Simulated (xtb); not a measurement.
**CH4F2GeOSe (SMILES C[O][Ge]([F])([F])[SeH]): GFN2-xTB**

Aim: a structure relaxation of CH4F2GeOSe. 

The calculation is run with xtb 6.7.1.

2 further runs of the same task are left out: 2 set aside as unsound or not needed.

### Step 1. Starting point

CH4F2GeOSe has 10 atoms, charge 0, and is taken as a singlet. As SMILES, `C[O][Ge]([F])([F])[SeH]`. All atoms were displaced at random from a relaxed shape. The run starts from this shape.

Bond lengths: C1–O2 1.472 Å, O2–Ge3 1.760 Å, Ge3–F4 1.715 Å, Ge3–F5 1.635 Å, Ge3–Se6 2.402 Å, C1–H7 1.058 Å, C1–H8 1.145 Å, C1–H9 1.021 Å, Se6–H10 1.494 Å. Some angles: C1–O2–Ge3 118.8°, O2–Ge3–F4 111.7°, O2–Ge3–F5 106.9°, O2–Ge3–Se6 115.1°, F4–Ge3–F5 103.0°, F4–Ge3–Se6 107.7°, F5–Ge3–Se6 111.8°, O2–C1–H7 116.9°, O2–C1–H8 104.5°, O2–C1–H9 104.6°.

### Step 2. A geometry optimisation at GFN2-xTB

detailed.inp reads:

```
$opt
   hessian=lindh
$end
```

coord reads:

```
$coord
     -0.077270901236     -2.957818227526      1.083663446167  c
      1.700526745028     -0.856801824905      0.676465260832  o
      0.491177614313      2.224113162378      0.348503291903  ge
     -1.234992714227      3.117972516588      2.942341370565  f
      2.906398779674      4.150499973822      0.423903364276  f
     -2.091000854160      2.899085539572     -3.324028253217  se
     -1.198332027409     -2.887917258176      2.737646236745  h
     -1.367651488175     -2.921837842113     -0.651955512996  h
      0.997586421190     -4.548419603884      0.883843805749  h
     -0.081636168584      1.611974178828     -4.833087947298  h
$end
```

The run is started by

```bash
$ xtb coord --chrg 0 -I detailed.inp -o normal > xtb.out
```

The log of the run:

```text
* xtb version 6.7.1
   ID    Z sym.   atoms
    1    6 c      1
    2    8 o      2
    3   32 ge     3
    4    9 f      4, 5
    5   34 se     6
    6    1 h      7-10

           -------------------------------------------------
          |                Calculation Setup                |
           -------------------------------------------------

          program call               : xtb coord --chrg 0 -I detailed.inp -o normal
          coordinate file            : coord
          omp threads                :                     1

           -------------------------------------------------
          |                 G F N 2 - x T B                 |
           -------------------------------------------------

      * Hamiltonian:
        H0-scaling (s, p, d)           1.850000    2.230000    2.230000
        zeta-weighting                 0.500000
      * Dispersion:
        s8                             2.700000
        a1                             0.520000
        a2                             5.000000
        s9                             5.000000
      * Repulsion:
        kExp                           1.500000    1.000000
        rExp                           1.000000
      * Coulomb:
        alpha                          2.000000
        third order                    shell-resolved
        anisotropic                    true
        a3                             3.000000
        a5                             4.000000
        cn-shift                       1.200000
        cn-exp                         4.000000
        max-rad                        5.000000

          ...................................................
          :                      SETUP                      :
          :.................................................:
          :  # basis functions                  40          :
          :  # atomic orbitals                  38          :
          :  # shells                           18          :
          :  # electrons                        38          :
          :  max. iterations                   250          :
          :  Hamiltonian                  GFN2-xTB          :
          :  restarted?                      false          :
          :  GBSA solvation                  false          :
          :  PC potential                    false          :
          :  electronic temp.          300.0000000     K    :
          :  accuracy                    1.0000000          :
          :  -> integral cutoff          0.2500000E+02      :
          :  -> integral neglect         0.1000000E-07      :
          :  -> SCF convergence          0.1000000E-05 Eh   :
          :  -> wf. convergence          0.1000000E-03 e    :
          :  Broyden damping             0.4000000          :
          :  net charge                          0          :
          :  unpaired electrons                  0          :
          ...................................................

 iter      E             dE          RMSdq      gap      omega  full diag
   1    -22.3959071 -0.223959E+02  0.112E+01    3.53       0.0  T
   2    -22.0185332  0.377374E+00  0.104E+01    4.60       1.0  T
   3    -22.9850577 -0.966525E+00  0.428E+00    3.49       1.0  T
[... 9 lines of this table left out ...]
  13    -23.0142025 -0.390621E-10  0.964E-05    3.46     327.9  T

   *** convergence criteria satisfied after 13 iterations ***

         #    Occupation            Energy/Eh            Energy/eV
      -------------------------------------------------------------
         1        2.0000           -0.8377032             -22.7951
       ...           ...                  ...                  ...
        13        2.0000           -0.5152125             -14.0196
        14        2.0000           -0.5087888             -13.8448
        15        2.0000           -0.5001166             -13.6089
[... 8 lines of this table left out ...]
        24                         -0.0643015              -1.7497
       ...                                ...                  ...
        38                          1.1316091              30.7927
      -------------------------------------------------------------
                  HL-Gap            0.1272480 Eh            3.4626 eV
             Fermi-level           -0.3490430 Eh           -9.4979 eV

 SCC (total)                   0 d,  0 h,  0 min,  0.009 sec
 SCC setup                      ...        0 min,  0.000 sec (  1.356%)
 Dispersion                     ...        0 min,  0.000 sec (  0.512%)
 classical contributions        ...        0 min,  0.000 sec (  0.194%)
 integral evaluation            ...        0 min,  0.001 sec ( 15.183%)
 iterations                     ...        0 min,  0.005 sec ( 53.852%)
 molecular gradient             ...        0 min,  0.002 sec ( 27.394%)
 printout                       ...        0 min,  0.000 sec (  0.960%)

[... 3 lines left out ...]
         :: total energy             -22.926632554311 Eh    ::
[... 39 lines left out ...]
          :   energy convergence         0.5000000E-05 Eh   :
          :   grad. convergence          0.1000000E-02 Eh/α :
[... 26 lines left out ...]
 * total energy  :   -22.9266326 Eh     change        0.7069900E-12 Eh
[... 16 lines left out ...]
 * total energy  :   -22.9368782 Eh     change       -0.1024562E-01 Eh
[... 16 lines left out ...]
 * total energy  :   -22.9400822 Eh     change       -0.3204036E-02 Eh
[... 16 lines left out ...]
 * total energy  :   -22.9409584 Eh     change       -0.8762109E-03 Eh
[... 16 lines left out ...]
 * total energy  :   -22.9414953 Eh     change       -0.5368786E-03 Eh
[... 16 lines left out ...]
 * total energy  :   -22.9415971 Eh     change       -0.1018343E-03 Eh
[... 18 lines left out ...]
 * total energy  :   -22.9416869 Eh     change       -0.8977842E-04 Eh
[... 18 lines left out ...]
 * total energy  :   -22.9417280 Eh     change       -0.4113298E-04 Eh
[... 18 lines left out ...]
 * total energy  :   -22.9417677 Eh     change       -0.3963543E-04 Eh
[... 16 lines left out ...]
 * total energy  :   -22.9417945 Eh     change       -0.2682300E-04 Eh
[... 16 lines left out ...]
 * total energy  :   -22.9418118 Eh     change       -0.1729438E-04 Eh
[... 18 lines left out ...]
 * total energy  :   -22.9418209 Eh     change       -0.9135836E-05 Eh
[... 18 lines left out ...]
 * total energy  :   -22.9418254 Eh     change       -0.4514451E-05 Eh
[... 4 lines left out ...]
   *** GEOMETRY OPTIMIZATION CONVERGED AFTER 13 ITERATIONS ***
[... 2 lines left out ...]
 total energy gain   :        -0.0151929 Eh       -9.5337 kcal/mol
[... 15 lines left out ...]
 final structure:
[... 34 lines left out ...]
          |                Final Singlepoint                |
[... 18 lines left out ...]
          :  -> SCF convergence          0.1000000E-05 Eh   :
          :  -> wf. convergence          0.1000000E-03 e    :
[... 10 lines left out ...]
   *** convergence criteria satisfied after 3 iterations ***
[... 16 lines left out ...]
 SCC (total)                   0 d,  0 h,  0 min,  0.005 sec
 SCC setup                      ...        0 min,  0.000 sec (  1.162%)
 Dispersion                     ...        0 min,  0.000 sec (  0.497%)
 classical contributions        ...        0 min,  0.000 sec (  0.190%)
 integral evaluation            ...        0 min,  0.001 sec ( 23.051%)
 iterations                     ...        0 min,  0.001 sec ( 26.850%)
 molecular gradient             ...        0 min,  0.002 sec ( 45.937%)
 printout                       ...        0 min,  0.000 sec (  1.774%)

         :::::::::::::::::::::::::::::::::::::::::::::::::::::
         ::                     SUMMARY                     ::
         :::::::::::::::::::::::::::::::::::::::::::::::::::::
         :: total energy             -22.941825449412 Eh    ::
         :: gradient norm              0.000976751509 Eh/a0 ::
         :: HOMO-LUMO gap              3.669373062742 eV    ::
         ::.................................................::
         :: SCC energy               -23.018917699991 Eh    ::
         :: -> isotropic ES            0.030316953672 Eh    ::
         :: -> anisotropic ES         -0.003203062355 Eh    ::
         :: -> anisotropic XC          0.000769248677 Eh    ::
         :: -> dispersion             -0.006826351731 Eh    ::
         :: repulsion energy           0.077092250579 Eh    ::
         :: add. restraining           0.000000000000 Eh    ::
         :: total charge               0.000000000000 e     ::
         :::::::::::::::::::::::::::::::::::::::::::::::::::::

           -------------------------------------------------
          |                Property Printout                |
           -------------------------------------------------

    * Orbital Energies and Occupations

         #    Occupation            Energy/Eh            Energy/eV
      -------------------------------------------------------------
         1        2.0000           -0.8183569             -22.2686
       ...           ...                  ...                  ...
         7        2.0000           -0.5610930             -15.2681
         8        2.0000           -0.5585291             -15.1984
         9        2.0000           -0.5534966             -15.0614
[... 20 lines of this table left out ...]
        30                          0.1573953               4.2829
       ...                                ...                  ...
        38                          1.2236736              33.2979
      -------------------------------------------------------------
                  HL-Gap            0.1348470 Eh            3.6694 eV
             Fermi-level           -0.3541125 Eh           -9.6359 eV

     #   Z          covCN         q      C6AA      α(0)
     1   6 c        3.664     0.040    20.167     6.442
     2   8 o        1.630    -0.314    19.274     5.926
     3  32 ge       3.143     0.468   197.714    26.958
[... 6 lines of this table left out ...]
    10   1 h        0.924     0.152     1.376     1.834

 Mol. C6AA /au·bohr⁶  :       2519.484272
 Mol. C8AA /au·bohr⁸  :     124688.351087
 Mol. α(0) /au        :         83.032026

Wiberg/Mayer (AO) data.
largest (>0.10) Wiberg bond orders for each atom

 ---------------------------------------------------------------------------
     #   Z sym  total        # sym  WBO       # sym  WBO       # sym  WBO
 ---------------------------------------------------------------------------
     1   6 c    3.931 --     7 h    0.982     8 h    0.980     9 h    0.972
                             2 o    0.965
     2   8 o    2.321 --     3 ge   1.072     1 c    0.965     6 se   0.147
     3  32 ge   4.135 --     2 o    1.072     5 f    1.055     4 f    1.033
                             6 se   0.903
     4   9 f    1.241 --     3 ge   1.033
     5   9 f    1.259 --     3 ge   1.055
     6  34 se   2.183 --    10 h    0.931     3 ge   0.903     2 o    0.147
     7   1 h    0.997 --     1 c    0.982
     8   1 h    0.998 --     1 c    0.980
     9   1 h    0.995 --     1 c    0.972
    10   1 h    0.977 --     6 se   0.931
 ---------------------------------------------------------------------------

Topologies differ in total number of bonds
Writing topology from bond orders to xtbtopo.mol

molecular dipole:
                 x           y           z       tot (Debye)
 q only:       -0.731      -1.051      -1.396
   full:       -0.590      -1.196      -1.001       4.238
molecular quadrupole (traceless):
                xx          xy          yy          xz          yz          zz
 q only:       -3.462      -1.619      -0.196       0.326      -6.801       3.658
  q+dip:       -2.610      -1.556       0.384      -2.840      -4.565       2.226
   full:       -3.224      -1.424       0.603      -2.687      -4.811       2.621

           -------------------------------------------------
          |                Geometry Summary                 |
           -------------------------------------------------

      molecular mass/u    :      221.6256489
   center of mass at/Å    :       -0.2069857       1.1628322      -0.3911703
  moments of inertia/u·Å² :        0.2425649E+03   0.4749883E+03   0.5653731E+03
rotational constants/cm⁻¹ :        0.6949741E-01   0.3549062E-01   0.2981683E-01

 * 8 selected distances

     #   Z          #   Z                                           value/Å
     1   6 c        2   8 o                                       1.4174023
     2   8 o        3  32 ge                                      1.7382484
     3  32 ge       5   9 f                                       1.7321808
     3  32 ge       6  34 se                                      2.3273761 (max)
     1   6 c        7   1 h                                       1.0908594
     1   6 c        8   1 h                                       1.0930586
     1   6 c        9   1 h                                       1.0907724 (min)
     6  34 se      10   1 h                                       1.4484620

 * 6 distinct bonds (by element types)

   Z      Z             #   av. dist./Å        max./Å        min./Å
   1 H    6 C           3     1.0915635     1.0930586     1.0907724
   6 C    8 O           1     1.4174023     1.4174023     1.4174023
   8 O   32 Ge          1     1.7382484     1.7382484     1.7382484
   9 F   32 Ge          1     1.7321808     1.7321808     1.7321808
   1 H   34 Se          1     1.4484620     1.4484620     1.4484620
  32 Ge  34 Se          1     2.3273761     2.3273761     2.3273761

optimized geometry written to: xtbopt.coord

           -------------------------------------------------
          | TOTAL ENERGY              -22.941825449412 Eh   |
          | GRADIENT NORM               0.000976751509 Eh/α |
          | HOMO-LUMO GAP               3.669373062742 eV   |
           -------------------------------------------------

------------------------------------------------------------------------
------------------------------------------------------------------------
 total:
 * wall-time:     0 d,  0 h,  0 min,  0.126 sec
 *  cpu-time:     0 d,  0 h,  0 min,  0.126 sec
 * ratio c/w:     1.000 speedup
 SCF:
 * wall-time:     0 d,  0 h,  0 min,  0.009 sec
 *  cpu-time:     0 d,  0 h,  0 min,  0.009 sec
 * ratio c/w:     1.000 speedup
 ANC optimizer:
 * wall-time:     0 d,  0 h,  0 min,  0.105 sec
 *  cpu-time:     0 d,  0 h,  0 min,  0.105 sec
 * ratio c/w:     1.000 speedup
```

Standard error:

```text
normal termination of xtb
```

Wall time 0.15 s (1 thread of Intel Xeon at 2.70GHz, shared host).

Steps, from the record of the run:

| step | energy from the first frame kept (eV) |
| --- | --- |
| 0 | 0.0000 |
| 1 | -0.2788 |
| 2 | -0.3660 |
| 3 | -0.3898 |
| 4 | -0.4044 |
| 5 | -0.4072 |
| 6 | -0.4097 |
| 7 | -0.4108 |
| 8 | -0.4118 |
| 9 | -0.4126 |
| 10 | -0.4130 |
| 11 | -0.4133 |
| 12 | -0.4134 |

After the run. Bond lengths: C1–O2 1.417 Å, O2–Ge3 1.738 Å, Ge3–F4 1.757 Å, Ge3–F5 1.732 Å, Ge3–Se6 2.327 Å, C1–H7 1.091 Å, C1–H8 1.093 Å, C1–H9 1.091 Å, Se6–H10 1.448 Å. Some angles: C1–O2–Ge3 128.3°, O2–Ge3–F4 108.9°, O2–Ge3–F5 99.1°, O2–Ge3–Se6 118.1°, F4–Ge3–F5 102.4°, F4–Ge3–Se6 111.7°, F5–Ge3–Se6 114.9°, O2–C1–H7 111.1°, O2–C1–H8 111.8°, O2–C1–H9 106.1°.

### Step 3. What came out

Level: GFN2-xTB.

| quantity | value |
| --- | --- |
| total energy at the end | -22.94183 Eh |
| dipole moment | 4.24 D |
| HOMO energy | -11.47 eV |
| LUMO energy | -7.80 eV |
| HOMO–LUMO gap | 3.67 eV |
| dispersion energy | -17.92 kJ/mol |
| mean polarisability (D4 model) | 83.0 bohr³ |

In words: At the final geometry: Bond lengths: C1–O2 1.417 Å, O2–Ge3 1.738 Å, Ge3–F4 1.757 Å, Ge3–F5 1.732 Å, Ge3–Se6 2.327 Å, C1–H7 1.091 Å, C1–H8 1.093 Å, C1–H9 1.091 Å, Se6–H10 1.448 Å. Some angles: C1–O2–Ge3 128.3°, O2–Ge3–F4 108.9°, O2–Ge3–F5 99.1°, O2–Ge3–Se6 118.1°, F4–Ge3–F5 102.4°, F4–Ge3–Se6 111.7°, F5–Ge3–Se6 114.9°, O2–C1–H7 111.1°, O2–C1–H8 111.8°, O2–C1–H9 106.1°. The optimisation took 13 steps and changed the energy by -0.413 eV.
